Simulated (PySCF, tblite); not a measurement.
**C₃H₇BBrF: geometry, infrared bands and NMR shifts**

Aim: predict the infrared bands and NMR shifts of C₃H₇BBrF (`CCCB(F)Br`).

The runs use tblite 0.8.0 and PySCF 2.14.0, with density-fitted response routines of our own; the level of theory stands in each step. All values are computed, except where a source is named. Atoms are numbered from 0 throughout.

## Step 1: The starting structure

13 atoms, charge 0, multiplicity 1; geometry from: force field or distance geometry start.

Bonds of the start (Å): C0–C1 1.50, C1–C2 1.55, C2–B3 1.57, B3–F4 1.46, B3–Br5 2.00, C0–H6 1.11, C0–H7 1.12, C0–H8 1.10, C1–H9 1.12, C1–H10 1.08, C2–H11 1.11, C2–H12 1.11.

## Step 2: Geometry optimisation with GFN2-xTB

What the job is given:

```
{"job": {"kind": "relax", "xc": "GFN2-xTB", "basis": "xTB"}, "charge": 0, "multiplicity": 1}
C     -1.345500     0.668800     0.245300
C     -0.302100     0.480200    -0.817400
C      0.540000    -0.778600    -0.487000
B      1.178700    -0.494400     0.921900
F      0.857800    -1.374300     2.047500
Br     3.015300     0.287100     0.928300
H     -0.995600     1.442800     0.953100
H     -1.592500    -0.288000     0.767300
H     -2.278100     0.963600    -0.256700
H      0.392900     1.357300    -0.785700
H     -0.738600     0.304000    -1.792800
H      1.354700    -0.880300    -1.233700
H     -0.091200    -1.687700    -0.507900
```

Run with:

```
OMP_NUM_THREADS=1 python probes_run.py task.json out
```

The driver reads the jobs from task.json and runs them one after another.

The program printed:

```text
step      E/eV     max force
  0    -546.69217    3.849
  1    -547.11619    2.390
  2    -547.25273    4.633
  3    -547.41532    1.077
  4    -547.46534    0.621
  5    -547.49957    0.507
  6    -547.51319    0.423
  7    -547.52914    0.252
  8    -547.53382    0.270
  9    -547.53902    0.263
 10    -547.54294    0.181
 11    -547.54648    0.138
 12    -547.54878    0.115
 13    -547.55048    0.104
 14    -547.55197    0.116
 15    -547.55362    0.126
 16    -547.55546    0.119
 17    -547.55722    0.109
 18    -547.55869    0.098
 19    -547.55998    0.103
 20    -547.56134    0.121
 21    -547.56306    0.145
 22    -547.56551    0.152
 23    -547.56927    0.179
 24    -547.57508    0.257
 25    -547.58202    0.270
 26    -547.58916    0.309
 27    -547.59474    0.289
 28    -547.60018    0.373
 29    -547.60541    0.227
 30    -547.61265    0.214
 31    -547.61493    0.183
 32    -547.61752    0.163
 33    -547.61903    0.096
 34    -547.62040    0.104
 35    -547.62133    0.078
 36    -547.62200    0.064
 37    -547.62264    0.067
 38    -547.62334    0.075
 39    -547.62404    0.059
 40    -547.62461    0.069
 41    -547.62524    0.070
 42    -547.62600    0.090
 43    -547.62685    0.090
 44    -547.62753    0.064
 45    -547.62812    0.095
 46    -547.62870    0.065
 47    -547.62967    0.091
 48    -547.63030    0.071
 49    -547.63073    0.049
 50    -547.63108    0.043
 51    -547.63156    0.065
 52    -547.63217    0.085
 53    -547.63275    0.068
 54    -547.63318    0.047
 55    -547.63360    0.056
 56    -547.63424    0.074
 57    -547.63522    0.101
 58    -547.63631    0.093
 59    -547.63721    0.085
 60    -547.63791    0.064
 61    -547.63848    0.062
 62    -547.63903    0.069
 63    -547.63946    0.049
 64    -547.63976    0.056
 65    -547.64001    0.054
 66    -547.64034    0.070
 67    -547.64083    0.072
 68    -547.64160    0.053
 69    -547.64211    0.067
 70    -547.64271    0.071
 71    -547.64355    0.078
 72    -547.64458    0.105
 73    -547.64544    0.092
 74    -547.64624    0.109
 75    -547.64709    0.086
 76    -547.64804    0.100
 77    -547.64915    0.098
 78    -547.65049    0.095
 79    -547.65140    0.064
 80    -547.65113    0.247
 81    -547.65227    0.057
 82    -547.65253    0.045
 83    -547.65306    0.057
 84    -547.65327    0.045
 85    -547.65343    0.036
 86    -547.65353    0.024
 87    -547.65362    0.022
 88    -547.65372    0.019
 89    -547.65378    0.022
 90    -547.65384    0.023
 91    -547.65391    0.024
 92    -547.65400    0.023
 93    -547.65413    0.032
 94    -547.65433    0.040
 95    -547.65463    0.054
 96    -547.65516    0.076
 97    -547.65600    0.121
 98    -547.65683    0.066
 99    -547.65660    0.239
100    -547.65776    0.074
101    -547.65799    0.026
102    -547.65814    0.027
103    -547.65828    0.026
104    -547.65837    0.023
105    -547.65845    0.017
106    -547.65848    0.014
107    -547.65851    0.008
```

Step by step: (not every step is listed)

```tsv
step	energy from step 0 (eV)	largest force (eV/Å)
0	0.0000	3.8489
1	-0.4240	2.3895
2	-0.5606	4.6326
3	-0.7231	1.0771
4	-0.7732	0.6211
5	-0.8074	0.5072
6	-0.8210	0.4233
7	-0.8370	0.2516
8	-0.8416	0.2695
17	-0.8650	0.1092
26	-0.8970	0.3092
35	-0.9292	0.0780
44	-0.9354	0.0635
53	-0.9406	0.0680
62	-0.9469	0.0693
71	-0.9514	0.0784
80	-0.9590	0.2471
89	-0.9616	0.0220
98	-0.9647	0.0660
102	-0.9660	0.0273
103	-0.9661	0.0256
104	-0.9662	0.0235
105	-0.9663	0.0168
106	-0.9663	0.0136
107	-0.9663	0.0077
```

Distances of close pairs at the start and the end, largest changes first:

```tsv
bond	before (Å)	after (Å)	change (Å)
B3–F4	1.464	1.317	-0.147
B3–Br5	1.996	1.879	-0.117
C0–H7	1.118	1.088	-0.029
C1–H9	1.120	1.092	-0.027
C0–C1	1.501	1.524	+0.023
C0–H6	1.106	1.088	-0.018
C1–C2	1.550	1.536	-0.014
C2–H12	1.107	1.094	-0.013
```

The end geometry stands in the next job.

## Step 3: Infrared spectrum with GFN2-xTB

What the job is given:

```
{"job": {"kind": "ir", "xc": "GFN2-xTB", "basis": "xTB"}, "charge": 0, "multiplicity": 1}
C     -1.357445     0.765484     0.180978
C     -0.281943     0.383183    -0.829101
C      0.505722    -0.857216    -0.380124
B      1.433321    -0.672561     0.884376
F      1.730242    -1.701752     1.651234
Br     2.242270     0.953820     1.363429
H     -0.915524     1.016070     1.143184
H     -2.054226    -0.057576     0.327220
H     -1.914972     1.630082    -0.169667
H      0.402936     1.223373    -0.964884
H     -0.752574     0.178527    -1.792742
H      1.147056    -1.174246    -1.212726
H     -0.189252    -1.686702    -0.218905
```

The program printed:

```text
mode    cm-1     km/mol
  1      28.8      0.39
  2      96.7      1.66
  3     139.0      0.65
  4     215.9      0.79
  5     294.5     10.79
  6     315.7      6.08
  7     364.7     34.52
  8     465.6     10.83
  9     507.0      2.47
 10     771.4     75.85
 11     829.3     37.21
 12     922.7     33.11
 13     976.3     91.17
 14    1027.2     24.85
 15    1088.2     47.41
 16    1118.5      2.38
 17    1183.4      8.49
 18    1227.8    211.79
 19    1253.3     70.34
 20    1323.5     95.64
 21    1344.4      4.71
 22    1421.3      7.58
 23    1455.0     13.90
 24    1496.8      4.19
 25    1501.6      2.11
 26    1503.5      3.64
 27    2914.0     19.70
 28    2964.7      8.91
 29    2976.8     44.82
 30    2988.0     24.94
 31    3028.9     54.06
 32    3033.6     44.14
 33    3047.9     20.33
```

Hardware: 1 thread of Arm Neoverse V1, shared host.

The strongest bands and the atoms that carry them (share of the mass-weighted mode):

```tsv
cm⁻¹	km/mol	atoms
771	75.8	C2 30 %, H11 24 %, B3 14 %, H12 14 %
976	91.2	B3 29 %, C2 14 %, C0 13 %, H11 13 %
1088	47.4	H12 21 %, H10 17 %, B3 12 %, C1 10 %
1228	211.8	B3 47 %, F4 20 %, H12 10 %
1253	70.3	H9 27 %, H10 26 %, B3 10 %
1324	95.6	H12 29 %, C2 26 %, H10 15 %, B3 12 %
2977	44.8	H9 38 %, H10 33 %, H12 18 %
3029	54.1	H7 70 %, H6 19 %
```

## Step 4: Nuclear shieldings: PBE0/pcSseg-1

The job, as its differences from that of step 3:

```diff
@@ -1,2 +1,2 @@
-{"job": {"kind": "ir", "xc": "GFN2-xTB", "basis": "xTB"}, "charge": 0, "multiplicity": 1}
+{"job": {"kind": "nmr", "xc": "PBE0", "basis": "pcSseg-1"}, "charge": 0, "multiplicity": 1}
 C     -1.357445     0.765484     0.180978
```

Method: GIAO PBE0/pcSseg-1 NMR shielding, non-relativistic, gas phase.

The program printed:

```text
coarse grid: 50656 points
cycle   1  E = -2816.5489991656  dE = -6.700e-01  |g| = 8.602e-01  |ddm| = 3.144e+00
cycle   2  E = -2816.5145162449  dE =  3.448e-02  |g| = 8.159e-01  |ddm| = 8.189e-01
cycle   3  E = -2816.6087363970  dE = -9.422e-02  |g| = 2.170e-01  |ddm| = 5.764e-01
cycle   4  E = -2816.6151932460  dE = -6.457e-03  |g| = 4.859e-02  |ddm| = 1.332e-01
cycle   5  E = -2816.6155952371  dE = -4.020e-04  |g| = 1.036e-02  |ddm| = 3.907e-02
cycle   6  E = -2816.6156194773  dE = -2.424e-05  |g| = 1.662e-03  |ddm| = 9.153e-03
cycle   7  E = -2816.6156200079  dE = -5.305e-07  |g| = 6.334e-04  |ddm| = 1.902e-03
final grid: 107120 points
cycle   8  E = -2816.6156036441  dE = -1.655e-08  |g| = 7.479e-04  |ddm| = 1.769e-03
cycle   9  E = -2816.6156035757  dE =  6.842e-08  |g| = 9.018e-04  |ddm| = 1.462e-03
cycle  10  E = -2816.6156037950  dE = -2.193e-07  |g| = 6.603e-05  |ddm| = 8.323e-04
cycle  11  E = -2816.6156037957  dE = -6.839e-10  |g| = 5.295e-06  |ddm| = 5.667e-05
converged SCF energy = -2816.6156037957

GIAO shielding tensors (ppm)
atom      isotropic    diamagn.    paramagn.     s11        s22        s33       span
  0 C      168.884     248.186     -79.303    156.001    163.631    187.019     31.018
  1 C      164.073     246.953     -82.879    158.810    162.205    171.205     12.395
  2 C      158.686     253.265     -94.579    146.387    156.374    173.296     26.910
  3 B       46.622     190.084    -143.462     -1.538     69.669     71.735     73.273
  4 F      158.680     464.082    -305.403     -8.241     96.424    387.855    396.096
  5 Br    2333.654    3125.222    -791.568   1719.612   2571.012   2710.338    990.725
  6 H       30.708      30.926      -0.218     25.351     32.202     34.573      9.221
  7 H       31.006      30.505       0.500     27.020     28.580     37.417     10.397
  8 H       30.525      29.283       1.241     26.088     27.188     38.298     12.210
  9 H       29.790      31.375      -1.585     25.850     29.627     33.894      8.044
 10 H       30.086      30.588      -0.502     24.803     28.298     37.156     12.353
 11 H       30.268      29.851       0.417     26.009     27.945     36.850     10.840
 12 H       30.482      31.582      -1.100     26.041     29.607     35.797      9.757
```

Run time: 27 s. Hardware: 1 thread of Arm Neoverse V1, shared host; peak memory 0.7 GiB.

Shifts follow as δ = σ(reference) − σ, with reference shieldings (ppm) from runs at the same level and on the same kind of geometry: 1H TMS 31.72, 13C TMS 186.9, 19F CFCl3 170.9, 11B BF3·OEt2 100.1, 79Br HBr 2622. The references are single molecules in the gas phase, so shifts against H2O, NH3, PH3, H3PO4 or CFCl3 are not on the usual liquid scales and can be off by tens of ppm. Atoms listed in one row are averaged.

```tsv
atoms	environment	σ (ppm)	δ (ppm)	δ scaled to CDCl3
C2	sp3 CH2 bonded to B	158.7	28.2	25.6
C1	sp3 CH2	164.1	22.9	20.4
C0	methyl carbon	168.9	18.0	15.7
H9, H10	hydrogen on an sp3 CH2	29.94	1.78	1.78
H11, H12	hydrogen on an sp3 CH2 bonded to B	30.37	1.34	1.37
H6, H7, H8	hydrogen on a methyl carbon	30.75	0.97	1.02
B3	boron bonded to C, Br, F	46.6	53.4	–
F4	fluorine bonded to B	158.7	12.3	–
Br5	bromine bonded to B	2334	288	–
```

The scaled column applies a straight-line fit of computed shieldings to shifts measured in CDCl3, with any fitted terms for Cl, Br or S neighbours, and one for carbons that bear F (root-mean-square error 0.16 ppm for H, 1.9 ppm for C).

The run also stored atomic charges by several schemes (e):

```tsv
atoms	Mulliken	IAO	Hirshfeld	ESP fit
C0	-0.29	-0.42	-0.12	-0.25
C1	-0.26	-0.24	-0.07	0.16
C2	-0.46	-0.43	-0.15	-0.27
B3	0.61	0.40	0.23	0.38
F4	-0.25	-0.29	-0.13	-0.23
Br5	-0.22	-0.02	-0.04	-0.12
```

Mayer bond orders: C0–C1 1.05, C1–C2 1.04, C2–B3 1.00, B3–F4 1.17, B3–Br5 1.09.

The fields below are evaluated on a grid from the run's orbitals.

Frontier orbitals at PBE0/pcSseg-1, with the share of their density that lies nearest to each atom:

```tsv
orbital	energy (eV)	lies on
HOMO	-8.58	Br5 82 %
LUMO	-0.65	B3 56 %; Br5 14 %; F4 12 %
```

ELF in a plane through or near 4 of the atoms.

Values, 10 rows by 14 columns:
```
0.00 0.00 0.00 0.00 0.00 0.00 0.00 0.00 0.00 0.00 0.00 0.00 0.00 0.00
0.00 0.00 0.00 0.07 0.30 0.26 0.06 0.00 0.00 0.00 0.00 0.00 0.00 0.00
0.00 0.00 0.08 0.51 0.73 0.71 0.41 0.01 0.74 0.07 0.01 0.00 0.00 0.00
0.00 0.00 0.01 0.04 0.50 0.67 0.22 0.54 0.99 0.38 0.80 0.54 0.00 0.00
0.00 0.00 0.15 0.32 0.15 0.11 0.24 0.15 0.66 0.71 1.00 0.97 0.00 0.00
0.00 0.00 0.14 0.31 0.31 0.95 0.53 0.69 0.82 0.37 0.37 0.19 0.00 0.00
0.00 0.00 0.00 0.00 0.13 0.64 0.28 0.47 0.63 0.28 0.01 0.00 0.00 0.00
0.00 0.00 0.00 0.00 0.29 0.76 0.43 0.03 0.35 0.55 0.01 0.00 0.00 0.00
0.00 0.00 0.00 0.00 0.00 0.02 0.01 0.00 0.00 0.00 0.00 0.00 0.00 0.00
0.00 0.00 0.00 0.00 0.00 0.00 0.00 0.00 0.00 0.00 0.00 0.00 0.00 0.00
```
The map spans 10.7 Å across and 8.8 Å up, centred on the molecule. Atoms in the plane (x, y in Å): C0 (1.4, 0.5), C2 (-0.7, -0.8), B3 (-1.8, 0.4), H8 (2.4, 0.7).

log10 of the density (e/Å³) in the same plane.

Ten even steps from ' ' (-4.0) to '@' (1.7):
```
                  ..                                    
            ..::::::::....                              
        ..::::----------::::..                          
        ::----==========--::::::::::....                
      ..::--==++++++++====----====------::....          
      ..--====++++++++++======++++++====----::..        
      ::--====++******++====++******++++++==--::..      
    ..::--==++++******++++==++**##********++==--..      
    ..--==++******##**++++==++**##%%######++==--..      
    ..--==++****##@@##****++****########**++==--..      
      ::====++++****######****####****++++==--::..      
      ..::--====++****@@@@##********++==----::..        
        ..::----==++**####********++====--::..          
          ..::--==++********++++++++====::..            
            ..::--==++++++==========----::..            
            ..::----======----------::::..              
                ..::::::::::..........                  
                    ......                              
                                                        
                                                        
```
The map spans 10.7 Å across and 8.8 Å up, centred on the molecule. Atoms in the plane (x, y in Å): C0 (1.4, 0.5), C2 (-0.7, -0.8), B3 (-1.8, 0.4), H8 (2.4, 0.7).

On the surface of density 0.002 e/bohr³ the electrostatic potential runs from -0.70 V near F4 to 1.23 V near B3.

## Step 5: What came out

| quantity | value |
| --- | --- |
| strongest single infrared mode (GFN2-xTB) | 1228 cm⁻¹, 212 km/mol |
| zero-point energy (GFN2-xTB) | 62.7 kcal/mol |
| 13C shifts against TMS (PBE0/pcSseg-1) | 28.2, 22.9, 18.0 ppm |
| 1H shifts against TMS (PBE0/pcSseg-1, means over atoms taken as alike) | 1.78, 1.34, 0.97 ppm |
| 11B shifts against BF3·OEt2 (PBE0/pcSseg-1) | 53.4 ppm |
| 19F shifts against CFCl3 (PBE0/pcSseg-1) | 12.3 ppm |
| 79Br shifts against HBr (PBE0/pcSseg-1) | 288 ppm |
| surface potential, least and greatest | -0.70 V and 1.23 V |

In words: Over 107 steps the energy fell by 0.966 eV; of the close pairs, B3–F4 changed most, 1.464 to 1.317 Å. All 33 modes are real, so the xTB geometry is a minimum. The strongest single mode, at 1228 cm⁻¹, is carried by B3, F4, H12. GFN2-xTB is a fitted tight-binding method: band positions and strengths are rough. Its intensities can rank the bands wrongly. At PBE0/pcSseg-1: Shielding is most anisotropic at Br5 (span 991 ppm, paramagnetic term -792 ppm). At PBE0/pcSseg-1, counted by nearest atom on the grid, the HOMO lies on Br5 82 %, the LUMO on B3 56 %; Br5 14 %. Spin-orbit coupling is left out, which matters for shieldings and couplings at and beside the heavy atoms.
